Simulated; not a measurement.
# ZnIn3: a trial structure relaxed, part 2 of 3

Aim: relax ZnIn3 from this start, Ni3Sn (D0_19) type (P6_3/mmc, No. 194), and see where it ends.

DFT PBE, scalar-relativistic, plane waves, PAW. Earlier steps stand in the parts before.

### 3 Relaxing cell and atoms

Input file input.yaml:

```yaml
crystal:
  lattice:
    - [6.5944346659, 0.0, 0.0]
    - [-3.2972173329, 5.7109479443, 0.0]
    - [0.0, 0.0, 5.29305129]
  atoms:
    - { symbol: Zn, position: [0.3333333333, 0.6666666667, 0.25] }
    - { symbol: Zn, position: [0.6666666667, 0.3333333333, 0.75] }
    - { symbol: In, position: [0.833, 0.666, 0.25] }
    - { symbol: In, position: [0.167, 0.833, 0.75] }
    - { symbol: In, position: [0.334, 0.167, 0.25] }
    - { symbol: In, position: [0.167, 0.334, 0.75] }
    - { symbol: In, position: [0.833, 0.167, 0.25] }
    - { symbol: In, position: [0.666, 0.833, 0.75] }
basis:
  ecutwfc: 420
kpoints:
  mp_grid: { grid: [6, 6, 8] }
hamiltonian:
  xc: pbe
scf:
  occupations: { method: gaussian, width: 0.1 }
output:
  forces: true
  stress: true
  eigenvalues: true
relax:
  adjacent_minimum: "off"
  f_tol: 0.01
  max_steps: 80
  cell: { stress_tol: 0.05 }
```

Started as:

```console
$ dft run input.yaml --threads 1 --pin off --max-ram 2560MiB --backend cpu --events-out ev --progress --plain --runs-dir out
```

The log of the run:

```text
Warning: RAYON_NUM_THREADS=1 ignored (pool sized by the plan → 1); use --threads N
Engine: dft, aarch64-unknown-linux-gnu
Pseudopotentials: kind: paw
Pseudopotential: Zn, paw, valence charge 12, recommended cutoff 420 eV (normal), Zn.paw
Pseudopotential: In, paw, valence charge 13, recommended cutoff 420 eV (normal), In.paw
Functional definition: PBE
  parameter kappa = 0.804
  parameter beta = 0.06672455060314922
  exchange = pbe_x(kappa = kappa, mu = beta*pi^2/3)
  correlation = pbe_c(beta = beta)
Crystal: 8 atoms, lattice volume = 199.339 Å³
Basis set: ecut = 420 eV, 3869 PW (Γ), exchange–correlation on 90×90×72 points (8 copies of the dense FFT grid, shifted against one another)
Bands: 62, of which v1, the nominal top of the filled ones, is band 51 counted from 1 (50 counted from 0)
Symmetry: 24 space group operations
Space group: P63/mmc (ITA 194), of the structure as read, at distance tolerance 5.8e-5 Å
k-points: 35 of 288
Non-local potential: Zn, projectors of the file, l = 0: 2, l = 1: 2, l = 2: 3, l = 3: 1
Non-local potential: In, projectors of the file, l = 0: 2, l = 1: 2, l = 2: 2, l = 3: 2
PAW form: soft (Blöchl's): semilocal exchange-correlation on the pseudo side does not see the compensation charge
PAW one-centre angular grid: Zn, 590 points (default); XC on 64 Gauss nodes
PAW one-centre angular grid: In, 590 points (default); XC on 64 Gauss nodes
Initial density: superposition of atomic densities (neutral atoms: chi_scale 0, normalization atom), corrected by the library's trained network
Initial wavefunctions: pseudopotential atomic-orbital guess
Functional: x = pbe(κ = 0.804, μ = 0.2195149727645171), c = pbe(β = 0.06672455060314922)
SCF iter   1: F=—  HF=-40224.395973 eV  |F-HF|=—  |Δ(HF+E_count)|=         —  Δρ=1.40e-3  dr2=2.63e-3  ethr=1.77e-3  ⟨swp⟩=6.7  Hψ=8723  notcnv=0  defer=15
preconditioner: auto → Kerker (q_TF=auto, 2.440 Å⁻¹)  [metal: Δε(μ)=0.025 eV  Ē_g=13.481 eV  σ=0.100 eV  W_gap=0.14  n_scr=46 (ndim 8)  ℏωp=26.6 eV  f_vac=0.000  D(μ)=5.60/eV (n_scr^D=44)]
SCF iter   2: F=—  HF=-40224.389310 eV  |F-HF|=—  |Δ(HF+E_count)|=   6.66e-3  Δρ=6.49e-4  dr2=9.86e-4  ethr=2.58e-6  ⟨swp⟩=2.0  Hψ=4152  notcnv=0  defer=23
SCF iter   3: F=—  HF=-40224.389295 eV  |F-HF|=—  |Δ(HF+E_count)|=   1.52e-5  Δρ=4.19e-4  dr2=3.71e-4  ethr=9.66e-7  ⟨swp⟩=2.0  Hψ=3831  notcnv=0  defer=23
SCF iter   4: F=—  HF=-40224.389397 eV  |F-HF|=—  |Δ(HF+E_count)|=   1.02e-4  Δρ=2.03e-4  dr2=4.32e-5  ethr=3.64e-7  ⟨swp⟩=2.9  Hψ=3934  notcnv=0  defer=23
SCF iter   5: F=—  HF=-40224.389355 eV  |F-HF|=—  |Δ(HF+E_count)|=   4.16e-5  Δρ=8.72e-5  dr2=1.13e-5  ethr=4.23e-8  ⟨swp⟩=3.0  Hψ=3989  notcnv=0  defer=23
SCF iter   6: F=—  HF=-40224.389349 eV  |F-HF|=—  |Δ(HF+E_count)|=   6.13e-6  Δρ=1.65e-5  dr2=5.41e-7  ethr=1.11e-8  ⟨swp⟩=3.0  Hψ=3997  notcnv=0  defer=23
SCF iter   7: F=-40224.389349 eV  HF=-40224.389349 eV  |F-HF|=1.12e-8  |Δ(HF+E_count)|=  2.26e-10  Δρ=4.43e-6  dr2=3.70e-8  ethr=9.80e-11  ⟨swp⟩=8.8  Hψ=8753  notcnv=0
SCF 1 converged in 7 iterations: F = -40224.389349 eV  dr2 = 3.70e-8
relax step   1: F+E_penalty+E_count = -40224.38934915 eV  Δ(F+E_penalty+E_count) = +0.000e0 eV  max|allowed force component| = 2.521e-1 eV/Å  Δτ_max = 0.0000 Å  P = -0.015 GPa  Ω = 199.339 Å³  (7 SCF iters, dr2 threshold 1.00e-7 eV, accepted)
Crystal: 8 atoms, lattice volume = 199.294 Å³
Basis set: ecut = 420 eV, 3821 PW (Γ), exchange–correlation on 90×90×72 points (8 copies of the dense FFT grid, shifted against one another)
Initial density: handed on by an earlier stage of this run
Initial wavefunctions: those handed on with the density
iter 1 solved again at ethr=4.60e-6 eV; its pass at ethr=3.10e-3 eV (dr2=4.70e-3 eV) is discarded
SCF iter   1: F=—  HF=-40224.425961 eV  |F-HF|=—  |Δ(HF+E_count)|=         —  Δρ=1.89e-3  dr2=4.72e-3  ethr=4.60e-6  ⟨swp⟩=2.2  Hψ=10815  notcnv=0
preconditioner: auto → Kerker (q_TF=auto, 2.440 Å⁻¹)  [metal: Δε(μ)=0.012 eV  Ē_g=13.490 eV  σ=0.100 eV  W_gap=0.07  n_scr=46 (ndim 8)  ℏωp=26.6 eV  f_vac=0.000  D(μ)=5.38/eV (n_scr^D=32)]
SCF iter   2: F=—  HF=-40224.425153 eV  |F-HF|=—  |Δ(HF+E_count)|=   8.08e-4  Δρ=9.42e-4  dr2=1.51e-3  ethr=4.60e-6  ⟨swp⟩=2.0  Hψ=3883  notcnv=0
SCF iter   3: F=—  HF=-40224.425104 eV  |F-HF|=—  |Δ(HF+E_count)|=   4.88e-5  Δρ=3.15e-4  dr2=2.57e-4  ethr=1.48e-6  ⟨swp⟩=3.0  Hψ=4326  notcnv=0
SCF iter   4: F=—  HF=-40224.425043 eV  |F-HF|=—  |Δ(HF+E_count)|=   6.09e-5  Δρ=2.17e-4  dr2=1.19e-4  ethr=2.52e-7  ⟨swp⟩=2.0  Hψ=2744  notcnv=0
SCF iter   5: F=—  HF=-40224.425009 eV  |F-HF|=—  |Δ(HF+E_count)|=   3.41e-5  Δρ=6.15e-5  dr2=1.10e-5  ethr=1.16e-7  ⟨swp⟩=2.0  Hψ=2871  notcnv=0
SCF iter   6: F=-40224.425007 eV  HF=-40224.425007 eV  |F-HF|=1.48e-7  |Δ(HF+E_count)|=   1.97e-6  Δρ=1.08e-5  dr2=4.18e-7  ethr=7.84e-10  ⟨swp⟩=4.9  Hψ=9586  notcnv=0
SCF 2 converged in 6 iterations: F = -40224.425007 eV  dr2 = 4.18e-7
relax step   2: F+E_penalty+E_count = -40224.42500713 eV  Δ(F+E_penalty+E_count) = -3.566e-2 eV  max|allowed force component| = 5.683e-2 eV/Å  Δτ_max = 0.0518 Å  P = -0.047 GPa  Ω = 199.294 Å³  energy of the carried Pulay correction = +1.324e-5 eV  (6 SCF iters, dr2 threshold 8.00e-7 eV, accepted)
Crystal: 8 atoms, lattice volume = 198.961 Å³
Basis set: ecut = 420 eV, 3881 PW (Γ), exchange–correlation on 90×90×72 points (8 copies of the dense FFT grid, shifted against one another)
iter 1 solved again at ethr=5.72e-7 eV; its pass at ethr=3.10e-3 eV (dr2=5.83e-4 eV) is discarded
SCF iter   1: F=—  HF=-40224.440450 eV  |F-HF|=—  |Δ(HF+E_count)|=         —  Δρ=4.11e-4  dr2=4.79e-4  ethr=5.72e-7  ⟨swp⟩=2.7  Hψ=11937  notcnv=0
preconditioner: auto → Kerker (q_TF=auto, 2.441 Å⁻¹)  [metal: Δε(μ)=0.016 eV  Ē_g=13.500 eV  σ=0.100 eV  W_gap=0.09  n_scr=46 (ndim 8)  ℏωp=26.6 eV  f_vac=0.000  D(μ)=4.13/eV (n_scr^D=26)]
SCF iter   2: F=—  HF=-40224.440414 eV  |F-HF|=—  |Δ(HF+E_count)|=   3.57e-5  Δρ=2.83e-4  dr2=2.33e-4  ethr=4.70e-7  ⟨swp⟩=1.0  Hψ=2170  notcnv=0
SCF iter   3: F=—  HF=-40224.440409 eV  |F-HF|=—  |Δ(HF+E_count)|=   5.19e-6  Δρ=1.53e-4  dr2=3.26e-5  ethr=2.28e-7  ⟨swp⟩=2.0  Hψ=2774  notcnv=0
SCF iter   4: F=—  HF=-40224.440390 eV  |F-HF|=—  |Δ(HF+E_count)|=   1.89e-5  Δρ=3.58e-5  dr2=2.77e-6  ethr=3.19e-8  ⟨swp⟩=2.0  Hψ=2892  notcnv=0
SCF iter   5: F=-40224.440390 eV  HF=-40224.440390 eV  |F-HF|=1.37e-7  |Δ(HF+E_count)|=   6.02e-8  Δρ=9.69e-6  dr2=2.36e-7  ethr=7.84e-10  ⟨swp⟩=6.9  Hψ=9670  notcnv=0
SCF 3 converged in 5 iterations: F = -40224.440390 eV  dr2 = 2.36e-7
relax step   3: F+E_penalty+E_count = -40224.44038967 eV  Δ(F+E_penalty+E_count) = -1.538e-2 eV  max|allowed force component| = 2.157e-2 eV/Å  Δτ_max = 0.0006 Å  P = +0.024 GPa  Ω = 198.961 Å³  energy of the carried Pulay correction = +1.108e-4 eV  (5 SCF iters, dr2 threshold 8.00e-7 eV, accepted)
Crystal: 8 atoms, lattice volume = 199.407 Å³
iter 1 solved again at ethr=1.21e-6 eV; its pass at ethr=3.10e-3 eV (dr2=1.23e-3 eV) is discarded
SCF iter   1: F=—  HF=-40224.443200 eV  |F-HF|=—  |Δ(HF+E_count)|=         —  Δρ=7.81e-4  dr2=1.41e-3  ethr=1.21e-6  ⟨swp⟩=3.2  Hψ=14443  notcnv=0
preconditioner: auto → Kerker (q_TF=auto, 2.440 Å⁻¹)  [metal: Δε(μ)=0.054 eV  Ē_g=13.499 eV  σ=0.100 eV  W_gap=0.28  n_scr=44 (ndim 8)  ℏωp=26.6 eV  f_vac=0.000  D(μ)=2.95/eV (n_scr^D=8)]
SCF iter   2: F=—  HF=-40224.443172 eV  |F-HF|=—  |Δ(HF+E_count)|=   2.77e-5  Δρ=5.33e-4  dr2=7.37e-4  ethr=1.21e-6  ⟨swp⟩=1.0  Hψ=2170  notcnv=0
SCF iter   3: F=—  HF=-40224.443150 eV  |F-HF|=—  |Δ(HF+E_count)|=   2.24e-5  Δρ=1.62e-4  dr2=5.08e-5  ethr=7.22e-7  ⟨swp⟩=2.0  Hψ=2766  notcnv=0
SCF iter   4: F=—  HF=-40224.443107 eV  |F-HF|=—  |Δ(HF+E_count)|=   4.30e-5  Δρ=7.75e-5  dr2=9.61e-6  ethr=4.98e-8  ⟨swp⟩=3.3  Hψ=4236  notcnv=0
SCF iter   5: F=—  HF=-40224.443106 eV  |F-HF|=—  |Δ(HF+E_count)|=   7.28e-7  Δρ=1.27e-5  dr2=8.55e-7  ethr=9.42e-9  ⟨swp⟩=2.0  Hψ=2891  notcnv=0
SCF iter   6: F=-40224.443106 eV  HF=-40224.443106 eV  |F-HF|=4.99e-8  |Δ(HF+E_count)|=   3.59e-8  Δρ=5.91e-6  dr2=1.28e-7  ethr=5.94e-10  ⟨swp⟩=7.7  Hψ=10112  notcnv=0
the search or the solves at the SCF's close seem to have found levels that the self-consistency loop had missed (the run counts 1). By its estimate they hold under 1e-12 electrons; where the run keeps them, the occupations were computed again with them
SCF 4 converged in 6 iterations: F = -40224.443106 eV  dr2 = 1.28e-7
relax step   4: F+E_penalty+E_count = -40224.44310602 eV  Δ(F+E_penalty+E_count) = -2.716e-3 eV  max|allowed force component| = 1.039e-2 eV/Å  Δτ_max = 0.0069 Å  P = +0.042 GPa  Ω = 199.407 Å³  energy of the carried Pulay correction = -1.983e-5 eV  (6 SCF iters, dr2 threshold 6.06e-7 eV, accepted)
Crystal: 8 atoms, lattice volume = 199.286 Å³
iter 1 solved again at ethr=2.04e-7 eV; its pass at ethr=3.10e-3 eV (dr2=2.08e-4 eV) is discarded
SCF iter   1: F=—  HF=-40224.446902 eV  |F-HF|=—  |Δ(HF+E_count)|=         —  Δρ=2.67e-4  dr2=1.51e-4  ethr=2.04e-7  ⟨swp⟩=3.0  Hψ=12382  notcnv=0
preconditioner: auto → Kerker (q_TF=auto, 2.440 Å⁻¹)  [metal: Δε(μ)=0.010 eV  Ē_g=13.498 eV  σ=0.100 eV  W_gap=0.06  n_scr=44 (ndim 8)  ℏωp=26.6 eV  f_vac=0.000  D(μ)=3.14/eV (n_scr^D=20)]
SCF iter   2: F=—  HF=-40224.446899 eV  |F-HF|=—  |Δ(HF+E_count)|=   3.40e-6  Δρ=1.77e-4  dr2=7.58e-5  ethr=1.48e-7  ⟨swp⟩=1.0  Hψ=2170  notcnv=0
SCF iter   3: F=—  HF=-40224.446906 eV  |F-HF|=—  |Δ(HF+E_count)|=   7.06e-6  Δρ=1.05e-4  dr2=1.37e-5  ethr=7.43e-8  ⟨swp⟩=2.0  Hψ=2870  notcnv=0
SCF iter   4: F=—  HF=-40224.446896 eV  |F-HF|=—  |Δ(HF+E_count)|=   9.90e-6  Δρ=2.82e-5  dr2=1.02e-6  ethr=1.34e-8  ⟨swp⟩=3.0  Hψ=3061  notcnv=0
SCF iter   5: F=-40224.446896 eV  HF=-40224.446896 eV  |F-HF|=1.22e-7  |Δ(HF+E_count)|=   1.18e-8  Δρ=6.82e-6  dr2=1.13e-7  ethr=5.39e-10  ⟨swp⟩=7.9  Hψ=10168  notcnv=0
SCF 5 converged in 5 iterations: F = -40224.446896 eV  dr2 = 1.13e-7
relax step   5: F+E_penalty+E_count = -40224.44689606 eV  Δ(F+E_penalty+E_count) = -3.790e-3 eV  max|allowed force component| = 2.946e-3 eV/Å  Δτ_max = 0.0028 Å  P = +0.015 GPa  Ω = 199.286 Å³  energy of the carried Pulay correction = +1.557e-5 eV  (5 SCF iters, dr2 threshold 5.50e-7 eV, accepted)
Initial wavefunctions: pseudopotential atomic-orbital guess (no wavefunctions were taken with the density)
iter 1 solved again at ethr=7.04e-7 eV; its pass at ethr=3.10e-3 eV (dr2=7.18e-4 eV) is discarded
SCF iter   1: F=—  HF=-40224.446330 eV  |F-HF|=—  |Δ(HF+E_count)|=         —  Δρ=2.04e-4  dr2=2.50e-6  ethr=7.04e-7  ⟨swp⟩=2.3  Hψ=13095  notcnv=0
preconditioner: auto → Kerker (q_TF=auto, 2.440 Å⁻¹)  [metal: Δε(μ)=0.011 eV  Ē_g=13.497 eV  σ=0.100 eV  W_gap=0.06  n_scr=44 (ndim 8)  ℏωp=26.6 eV  f_vac=0.000  D(μ)=3.14/eV (n_scr^D=20)]
SCF iter   2: F=—  HF=-40224.446695 eV  |F-HF|=—  |Δ(HF+E_count)|=   3.64e-4  Δρ=1.04e-4  dr2=6.83e-7  ethr=2.45e-9  ⟨swp⟩=2.7  Hψ=3942  notcnv=0
SCF iter   3: F=—  HF=-40224.446828 eV  |F-HF|=—  |Δ(HF+E_count)|=   1.33e-4  Δρ=6.39e-6  dr2=4.66e-8  ethr=6.70e-10  ⟨swp⟩=2.0  Hψ=2936  notcnv=0
SCF iter   4: F=—  HF=-40224.446828 eV  |F-HF|=—  |Δ(HF+E_count)|=   1.54e-8  Δρ=1.89e-6  dr2=6.24e-9  ethr=4.57e-11  ⟨swp⟩=2.0  Hψ=2890  notcnv=0
SCF iter   5: F=—  HF=-40224.446828 eV  |F-HF|=—  |Δ(HF+E_count)|=   1.16e-8  Δρ=6.57e-7  dr2=1.51e-9  ethr=6.12e-12  ⟨swp⟩=2.4  Hψ=3918  notcnv=0
SCF iter   6: F=—  HF=-40224.446828 eV  |F-HF|=—  |Δ(HF+E_count)|=  5.82e-11  Δρ=3.53e-7  dr2=3.29e-10  ethr=1.48e-12  ⟨swp⟩=1.7  Hψ=2325  notcnv=0
SCF iter   7: F=-40224.446828 eV  HF=-40224.446828 eV  |F-HF|=1.46e-11  |Δ(HF+E_count)|=  5.82e-11  Δρ=1.04e-7  dr2=1.72e-11  ethr=1.00e-12  ⟨swp⟩=5.0  Hψ=7443  notcnv=0
SCF 6 converged in 7 iterations: F = -40224.446828 eV  dr2 = 1.72e-11
relax step   6: F+E_penalty+E_count = -40224.44682760 eV  Δ(F+E_penalty+E_count) = +6.847e-5 eV  max|allowed force component| = 2.884e-3 eV/Å  Δτ_max = 0.0000 Å  P = +0.012 GPa  Ω = 199.286 Å³  stress off target by 4.47e-2 GPa  SCF on the basis re-selected at this cell (its energy is not comparable with the rows above)  (7 SCF iters)
basis re-selected at this cell: Δ(F+E_penalty+E_count) = +6.847e-5 eV, ΔP = -0.003 GPa vs the last step (what re-selecting the basis moved, of the pressure what is left beyond the Pulay correction that the steps carried, after the strain that the cell walked since its last selection, with what the two solves' SCF thresholds leave and, on support functions, any second-order correction that the steps lacked; it is no measure of the basis error at this ecutwfc). This SCF's stress stands 4.47e-2 GPa from its target on what of the cell is left free (relax.cell.stress_tol is 5.00e-2 GPa) and its largest allowed force component is 2.88e-3 eV/Å (relax.f_tol is 1.00e-2 eV/Å): within both
SCF converged after 7 iterations
Free energy (F): -40224.446828 eV
Harris-Foulkes:  -40224.446828 eV  (|F-HF|=1.46e-11)
Internal energy: -40224.431142 eV  (E = F + TS)
E sigma→0 (E₀):  -40224.438985 eV
Entropy (-TS):   -0.015686 eV (-1.961 meV/atom)
Fermi energy:    9.521801 eV
--- Per-component energies (eV) ---
  E_band       = -120.599363
  E_kinetic    = 1706.258172
  E_local      = -9965.298268  (includes V_loc(G=0)·N_el)
  E_nonlocal   = 3421.079351
  E_hartree    = 4000.398254
  E_xc         = -1568.061637
  E_vxc        = -700.416983  (∫ρ·V_xc dr)
  E_paw        = -28565.756714  (= ΣΔE_a)
  E_vpaw       = -2583.017928  (= ΣTr[D̂ρ^β])
  E_aug_tail   = -0.000565  (compensation charges beyond the density's cutoff)
  E_ewald      = -9253.049736
  E_smearing   = -0.015686  (= −TS)
  E_closure    = 0.000000  (closes the sum)
  Σ components = -40224.446828   (vs F -40224.446828, Δ=0.00e0)
--- Forces (eV/Å), atoms counted from 1 ---
  atom   1  Zn     0.00000000     0.00000000     0.00000000
  atom   2  Zn     0.00000000    -0.00000000    -0.00000000
  atom   3  In    -0.00000000    -0.00288409     0.00000000
  atom   4  In     0.00249769    -0.00144204     0.00000000
  atom   5  In     0.00249769     0.00144204    -0.00000000
  atom   6  In     0.00000000     0.00288409    -0.00000000
  atom   7  In    -0.00249769     0.00144204    -0.00000000
  atom   8  In    -0.00249769    -0.00144204     0.00000000
  max |Σ_I F_I| component: 1.04e-17 eV/Å
--- Stress (GPa, compression-positive) ---
       -0.003811       0.000000      -0.000000
        0.000000      -0.003811      -0.000000
       -0.000000      -0.000000       0.044734
  P = ⅓ Tr σ = 0.0124 GPa (0.124 kbar)
--- Band table (eV; the first three rows and the last of 35) ---
  k-point 0: bands = ["-5.2419", "-5.2196", "-5.2196", "-5.2081", "-5.1355", "-5.1332", "-5.1171", "-5.1171", "-5.1017", "-5.0955", "-5.0955", "-5.0518", "-5.0518", "-4.9482", "-4.9393", "-4.9319", "-4.9319", "-4.9205", "-4.9205", "-4.8982", "-4.8982", "-4.8637", "-4.8637", "-4.8120", "-4.8120", "-4.7917", "-4.7828", "-4.7828", "-4.7481", "-4.7197", "0.2543", "2.3910", "2.4804", "2.4804", "2.5274", "2.5350", "2.5350", "2.5516", "2.5516", "2.5519", "2.5519", "4.7272", "4.7272", "5.0115", "5.4712", "5.4712", "5.7611", "6.7693", "6.7706", "10.7922", "10.7922", "10.8766", "10.8766", "10.9537", "10.9832", "11.0052", "11.0052", "11.2738", "12.9874", "12.9874", "13.3782", "13.5134"]
  k-point 1: bands = ["-5.2368", "-5.2143", "-5.2143", "-5.2130", "-5.1312", "-5.1246", "-5.1246", "-5.1213", "-5.0964", "-5.0964", "-5.0866", "-5.0559", "-5.0559", "-4.9916", "-4.9225", "-4.9225", "-4.9205", "-4.9205", "-4.9124", "-4.8985", "-4.8985", "-4.8592", "-4.8592", "-4.8347", "-4.8347", "-4.7958", "-4.7653", "-4.7653", "-4.7489", "-4.7306", "0.3494", "2.3995", "2.4782", "2.4782", "2.5303", "2.5303", "2.5323", "2.5387", "2.5387", "2.5661", "2.5661", "4.7797", "4.8157", "4.8157", "5.5801", "5.5801", "5.6640", "5.8602", "8.3746", "9.4096", "9.4096", "9.7254", "10.2857", "10.2857", "10.3553", "12.4208", "12.4208", "12.6622", "13.6335", "13.6889", "13.6889", "13.9619"]
  k-point 2: bands = ["-5.2225", "-5.2130", "-5.2001", "-5.2001", "-5.1393", "-5.1381", "-5.1381", "-5.0992", "-5.0992", "-5.0808", "-5.0668", "-5.0668", "-5.0488", "-5.0435", "-4.9243", "-4.9243", "-4.9226", "-4.9226", "-4.9023", "-4.8854", "-4.8854", "-4.8600", "-4.8600", "-4.8410", "-4.8410", "-4.8186", "-4.7511", "-4.7511", "-4.7511", "-4.7503", "0.6356", "2.4132", "2.4733", "2.4733", "2.5060", "2.5060", "2.5439", "2.5480", "2.5480", "2.5728", "2.5728", "3.7895", "5.0834", "5.0834", "5.6442", "5.8962", "5.8962", "6.1535", "8.1771", "8.1771", "8.5355", "9.1675", "9.1675", "9.2998", "10.1952", "13.9892", "14.1076", "14.1076", "14.1107", "14.1107", "14.3131", "15.3568"]
  k-point 34: bands = ["-5.1728", "-5.1728", "-5.1364", "-5.1364", "-5.0855", "-5.0855", "-5.0820", "-5.0820", "-5.0400", "-5.0400", "-5.0241", "-5.0241", "-4.9897", "-4.9897", "-4.9755", "-4.9755", "-4.9652", "-4.9652", "-4.9195", "-4.9195", "-4.9092", "-4.9092", "-4.9007", "-4.9007", "-4.8740", "-4.8740", "-4.8254", "-4.8254", "-4.7797", "-4.7797", "2.4146", "2.4146", "2.4571", "2.4571", "2.5199", "2.5199", "2.5345", "2.5345", "2.5517", "2.5517", "3.1598", "3.1598", "3.4895", "3.4895", "3.9350", "3.9350", "7.5755", "7.5755", "8.3988", "8.3988", "9.5242", "9.5242", "12.4590", "12.4590", "12.6926", "12.6926", "12.6944", "12.6944", "13.5473", "13.5473", "13.7680", "13.7680"]
--- Relaxed structure (5 steps of the walk, 5 accepted, 1 SCFs on fresh bases) ---
  F+E_penalty+E_count = -40224.44682760 eV   max|allowed force component| = 2.884e-3 eV/Å   (the final SCF, on the basis selected at the relaxed cell)
  cell:  # Å, volume = 199.2857 Å³
    - [6.699596880243009, -2.9328051199056507e-11, 0.0]
    - [-3.3497984400961056, 5.80202109342008, 0.0]
    - [0.0, 0.0, 5.126820566050815]
  atoms:
    - { symbol: Zn, position: [0.33333333333333326, 0.6666666666666666, 0.25] }
    - { symbol: Zn, position: [0.6666666666666665, 0.3333333333333333, 0.75] }
    - { symbol: In, position: [0.8281517107966739, 0.6563034215933481, 0.25] }
    - { symbol: In, position: [0.1718482892033259, 0.8281517107966739, 0.75] }
    - { symbol: In, position: [0.3436965784066517, 0.17184828920332587, 0.25] }
    - { symbol: In, position: [0.17184828920332587, 0.34369657840665174, 0.75] }
    - { symbol: In, position: [0.828151710796674, 0.17184828920332587, 0.25] }
    - { symbol: In, position: [0.6563034215933483, 0.828151710796674, 0.75] }
```

Wall time 3.7 min (1 thread of Arm Neoverse V1, shared host); peak memory 0.64 GiB.

Step by step:

```
step  energy from step 1 (eV/cell)  largest force component (eV/Å)  pressure (GPa)  volume (Å³)
   1                        0.0000                          0.2521           -0.02       199.34
   2                       -0.0357                          0.0568           -0.05       199.29
   3                       -0.0510                          0.0216            0.02       198.96
   4                       -0.0538                          0.0104            0.04       199.41
   5                       -0.0575                          0.0029            0.02       199.29
   6                       -0.0575                          0.0029            0.01       199.29
```

Step 1 is the start. Step 6 repeats the geometry before it on a plane-wave basis chosen anew for that cell, so its energy need not be comparable with the rows above.

|  | before | after | change |
| --- | --- | --- | --- |
| a (Å) | 6.594 | 6.700 | +1.6 % |
| b (Å) | 6.594 | 6.700 | +1.6 % |
| c (Å) | 5.293 | 5.127 | -3.1 % |
| volume (Å³/atom) | 24.92 | 24.91 | 0.0 % |
| shortest distance (Å) | 3.258 | 3.175 | -2.5 % |
| space group (0.01 Å) | P6_3/mmc | P6_3/mmc | same |

The run keeps the 24 symmetry operations of the start, so it could not have lowered the symmetry.

[end of part 2 of 3]
